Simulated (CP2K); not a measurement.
# BGeNH6 (SMILES B[NH][GeH3]): PBE/TZV2P-MOLOPT-PBE-GTH (core potential)

What is the energy change on altering one bond length of BGeNH6 at PBE/TZV2P-MOLOPT-PBE-GTH (core potential)? 

Program for the calculation: CP2K 2026.2.

**1. The structure to begin with**

BGeNH6 has 9 atoms, charge 0, and is taken as a singlet. SMILES: `B[NH][GeH3]`. The coordinates come from a PBE0-D4/def2-TZVP relaxation.

Bond lengths: B1–N2 1.392 Å, N2–Ge3 1.854 Å, B1–H4 1.199 Å, B1–H5 1.199 Å, N2–H6 1.010 Å, Ge3–H7 1.538 Å, Ge3–H8 1.530 Å, Ge3–H9 1.538 Å. Some angles: B1–N2–Ge3 126.2°, B1–N2–H6 117.9°, Ge3–N2–H6 115.9°, N2–B1–H4 119.2°, N2–B1–H5 119.6°, N2–Ge3–H7 109.1°, N2–Ge3–H8 106.5°, N2–Ge3–H9 109.1°, H4–B1–H5 121.2°, H7–Ge3–H8 111.5°.

**2. The energy at PBE/TZV2P-MOLOPT-PBE-GTH (core potential)**

Contents of qs.inp:

```
&GLOBAL
  PROJECT qs
  RUN_TYPE ENERGY
  PRINT_LEVEL MEDIUM
&END GLOBAL

&FORCE_EVAL
  METHOD QS
  &DFT
    BASIS_SET_FILE_NAME BASIS_MOLOPT_UZH
    POTENTIAL_FILE_NAME POTENTIAL_UZH
    # Quickstep
    &QS
      METHOD GPW
      EPS_DEFAULT 1.0E-10
    &END QS
    &MGRID
      CUTOFF 400
      REL_CUTOFF 50
      NGRIDS 4
    &END MGRID
    &POISSON
      PERIODIC NONE
      POISSON_SOLVER MULTIPOLE
    &END POISSON
    # self-consistent field
    &SCF
      SCF_GUESS ATOMIC
      EPS_SCF 1.0E-06
      MAX_SCF 100
      ADDED_MOS 10
      &DIAGONALIZATION
        ALGORITHM STANDARD
      &END DIAGONALIZATION
      &MIXING
        METHOD BROYDEN_MIXING
        ALPHA 0.3
        NBUFFER 8
      &END MIXING
    &END SCF
    &XC
      &XC_FUNCTIONAL PBE
      &END XC_FUNCTIONAL
    &END XC
    &PRINT
      &MOMENTS
        PERIODIC F
        REFERENCE COM
        MAX_MOMENT 1
      &END MOMENTS
      &MO ON
        ENERGIES T
        OCCUPATION_NUMBERS T
        NDIGITS 6
        &EACH
          QS_SCF 0
        &END EACH
        ADD_LAST NUMERIC
      &END MO
      &HIRSHFELD OFF
      &END HIRSHFELD
    &END PRINT
  &END DFT
  &SUBSYS
    # box in angstrom
    &CELL
      ABC 10.5 10.7 11
      PERIODIC NONE
    &END CELL
    &COORD
      B      3.899750     6.163600     4.006650
      N      4.750450     6.221200     5.106850
      Ge     5.438950     4.772700     6.036150
      H      3.555850     5.093400     3.588550
      H      3.524650     7.181100     3.494750
      H      5.027650     7.132500     5.442050
      H      6.975350     4.819300     5.974450
      H      4.888650     3.518900     5.354150
      H      4.991050     4.858100     7.505250
    &END COORD
    &KIND B
      BASIS_SET TZV2P-MOLOPT-PBE-GTH-q3
      POTENTIAL GTH-PBE-q3
    &END KIND
    &KIND N
      BASIS_SET TZV2P-MOLOPT-PBE-GTH-q5
      POTENTIAL GTH-PBE-q5
    &END KIND
    &KIND Ge
      BASIS_SET TZV2P-MOLOPT-PBE-GTH-q4
      POTENTIAL GTH-PBE-q4
    &END KIND
    &KIND H
      BASIS_SET TZV2P-MOLOPT-PBE-GTH-q1
      POTENTIAL GTH-PBE-q1
    &END KIND
  &END SUBSYS
&END FORCE_EVAL
```

Launch:

```sh
$ OMP_NUM_THREADS=1 cp2k.psmp -i qs.inp > qs.out 2>&1
```

Output:

```text
CP2K| version string:                                       CP2K version 2026.2
[...]
 GLOBAL| Method name                                                        CP2K
[...]
 GLOBAL| Run type                                                         ENERGY
[...]
 DFT| Spin restricted Kohn-Sham (RKS) calculation                            RKS
 DFT| Multiplicity                                                             1
[...]
 DFT| Charge                                                                   0
[...]
 FUNCTIONAL| PBE:
 QS| Method:                                                                 GPW
[...]
 QS| Density cutoff [a.u.]:                                                200.0
[...]
 QS| Relative density cutoff [a.u.]:                                        25.0
[...]
                             - Atoms:                                          9
[...]
                             - Spherical basis functions:                    171
[...]
 Number of electrons:                                                         18
[...]
     1 NoMix/Diag. 0.30E+00    2.5     1.12243259       -19.6849684944 -1.97E+01
[...]
    23 Broy./Diag. 0.30E+00    4.1     0.00000091       -20.2361237322  2.44E-07
  *** SCF run converged in    23 steps ***
[...]
  Overlap energy of the core charge distribution:               0.00000620516749
  Self energy of the core charge distribution:                -47.69124196226943
  Core Hamiltonian energy:                                     14.27564908047749
  Hartree energy:                                              20.05161730410264
  Exchange-correlation energy:                                 -6.87215435965426
  Total energy:                                               -20.23612373217607
[...]
                     Mulliken Population Analysis
 #  Atom  Element  Kind  Atomic population                           Net charge
       1     B        1          2.556173                              0.443827
       2     N        2          5.568444                             -0.568444
       3     Ge       3          3.409266                              0.590734
       4     H        4          1.070095                             -0.070095
       5     H        4          1.045760                             -0.045760
       6     H        4          1.014605                             -0.014605
       7     H        4          1.118712                             -0.118712
       8     H        4          1.097935                             -0.097935
       9     H        4          1.119011                             -0.119011
 # Total charge                             18.000000                  0.000000
[...]
  Dipole moment [Debye]
    X=  0.1114887E+01 Y=  0.8216608E-01 Z=  0.1435987E+01  Total=      1.8198300
 ENERGY| Total FORCE_EVAL ( QS ) energy [hartree]            -20.236123732176068
[...]
```

Wall time 88 s (1 thread of Intel Xeon at 2.70GHz, shared host); peak memory 1.7 GiB.

**3. The distorted shape at the same level**

Contents of mol.inp:

```
&GLOBAL
 PROJECT mol
 RUN_TYPE ENERGY
 PRINT_LEVEL MEDIUM
&END

&FORCE_EVAL
 METHOD QUICKSTEP
 &DFT
  BASIS_SET_FILE_NAME BASIS_MOLOPT_UZH
  POTENTIAL_FILE_NAME POTENTIAL_UZH
  ! Quickstep
  &QS
   METHOD GPW
   EPS_DEFAULT 1.0E-10
  &END
  ! plane-wave cutoff in Ry
  &MGRID
   CUTOFF 400
   REL_CUTOFF 50
   NGRIDS 4
  &END
  ! cluster boundary conditions
  &POISSON
   PERIODIC NONE
   POISSON_SOLVER MULTIPOLE
  &END
  &SCF
   SCF_GUESS ATOMIC
   EPS_SCF 1.0E-06
   MAX_SCF 150
   ADDED_MOS 5
   &DIAGONALIZATION
    ALGORITHM STANDARD
   &END
   &MIXING
    METHOD BROYDEN_MIXING
    ALPHA 0.4
    NBUFFER 8
   &END
  &END
  &XC
   &XC_FUNCTIONAL PBE
   &END
  &END
  &PRINT
   &MOMENTS
    PERIODIC F
    REFERENCE COM
    MAX_MOMENT 1
   &END
   &MO ON
    ENERGIES T
    OCCUPATION_NUMBERS T
    NDIGITS 6
    &EACH
     QS_SCF 0
    &END
    ADD_LAST NUMERIC
   &END
   &HIRSHFELD OFF
   &END
  &END
 &END
 ! atoms, cell and kinds
 &SUBSYS
  ! vacuum box
  &CELL
   ABC 10.6 11.2 11.3
   PERIODIC NONE
  &END
  &COORD
   B     -0.686444     0.120733    -0.906941
   N      0.164256     0.178333     0.193259
   Ge     0.852756    -1.270167     1.122559
   H     -1.030344    -0.949467    -1.325041
   H     -1.249100     1.647000    -1.674800
   H      0.441456     1.089633     0.528459
   H      2.389156    -1.223567     1.060859
   H      0.302456    -2.523967     0.440559
   H      0.404856    -1.184767     2.591659
  &END
  &TOPOLOGY
   &CENTER_COORDINATES
   &END
  &END
  &KIND B
   BASIS_SET TZV2P-MOLOPT-PBE-GTH-q3
   POTENTIAL GTH-PBE-q3
  &END
  &KIND N
   BASIS_SET TZV2P-MOLOPT-PBE-GTH-q5
   POTENTIAL GTH-PBE-q5
  &END
  &KIND Ge
   BASIS_SET TZV2P-MOLOPT-PBE-GTH-q4
   POTENTIAL GTH-PBE-q4
  &END
  &KIND H
   BASIS_SET TZV2P-MOLOPT-PBE-GTH-q1
   POTENTIAL GTH-PBE-q1
  &END
 &END
&END
```

Launch:

```sh
$ OMP_NUM_THREADS=1 cp2k.psmp mol.inp > mol.out
```

Output (excerpt; [...] marks lines left out):

```text
CP2K| version string:                                       CP2K version 2026.2
[...]
 GLOBAL| Method name                                                        CP2K
[...]
 GLOBAL| Run type                                                         ENERGY
[...]
 DFT| Spin restricted Kohn-Sham (RKS) calculation                            RKS
 DFT| Multiplicity                                                             1
[...]
 DFT| Charge                                                                   0
[...]
 FUNCTIONAL| PBE:
 QS| Method:                                                                 GPW
[...]
 QS| Density cutoff [a.u.]:                                                200.0
[...]
 QS| Relative density cutoff [a.u.]:                                        25.0
[...]
                             - Atoms:                                          9
[...]
                             - Spherical basis functions:                    171
[...]
 Number of electrons:                                                         18
[...]
     1 NoMix/Diag. 0.40E+00    2.8     1.11560863       -19.6379978373 -1.96E+01
[...]
    21 Broy./Diag. 0.40E+00    5.5     0.00000078       -20.1745713510  7.52E-09
  *** SCF run converged in    21 steps ***
[...]
  Overlap energy of the core charge distribution:               0.00000476471556
  Self energy of the core charge distribution:                -47.69124196226943
  Core Hamiltonian energy:                                     14.01310642153507
  Hartree energy:                                              20.26226707029292
  Exchange-correlation energy:                                 -6.75870764530790
  Total energy:                                               -20.17457135103378
[...]
                     Mulliken Population Analysis
 #  Atom  Element  Kind  Atomic population                           Net charge
       1     B        1          2.646656                              0.353344
       2     N        2          5.558067                             -0.558067
       3     Ge       3          3.383562                              0.616438
       4     H        4          1.049493                             -0.049493
[...]
  Dipole moment [Debye]
    X=  0.1617559E+01 Y= -0.9036832E+00 Z=  0.2108892E+01  Total=      2.8072346
 ENERGY| Total FORCE_EVAL ( QS ) energy [hartree]            -20.174571351033777
[...]
```

It took 93 s on 1 thread of Intel Xeon at 2.70GHz, shared host; peak memory 1.7 GiB.

**4. What came out**

Level: PBE/TZV2P-MOLOPT-PBE-GTH (core potential).

```
                                                         quantity         value
                                        first shape: total energy  -20.23612 Eh
                                       first shape: dipole moment        1.82 D
                                         first shape: HOMO energy      -7.02 eV
                                         first shape: LUMO energy      -0.84 eV
                                       first shape: HOMO–LUMO gap       6.19 eV
                                    distorted shape: total energy  -20.17457 Eh
                                   distorted shape: dipole moment        2.81 D
                                     distorted shape: HOMO energy      -6.30 eV
                                     distorted shape: LUMO energy      -1.08 eV
                                   distorted shape: HOMO–LUMO gap       5.22 eV
energy change with the B1–H5 bond stretched from 1.199 to 1.799 Å      1.675 eV
```

What this shows: With the B1–H5 bond stretched from 1.199 to 1.799 Å the energy rises by 1.67 eV (39 kcal/mol). The first shape isn't relaxed at this level, so the change isn't measured from a minimum.
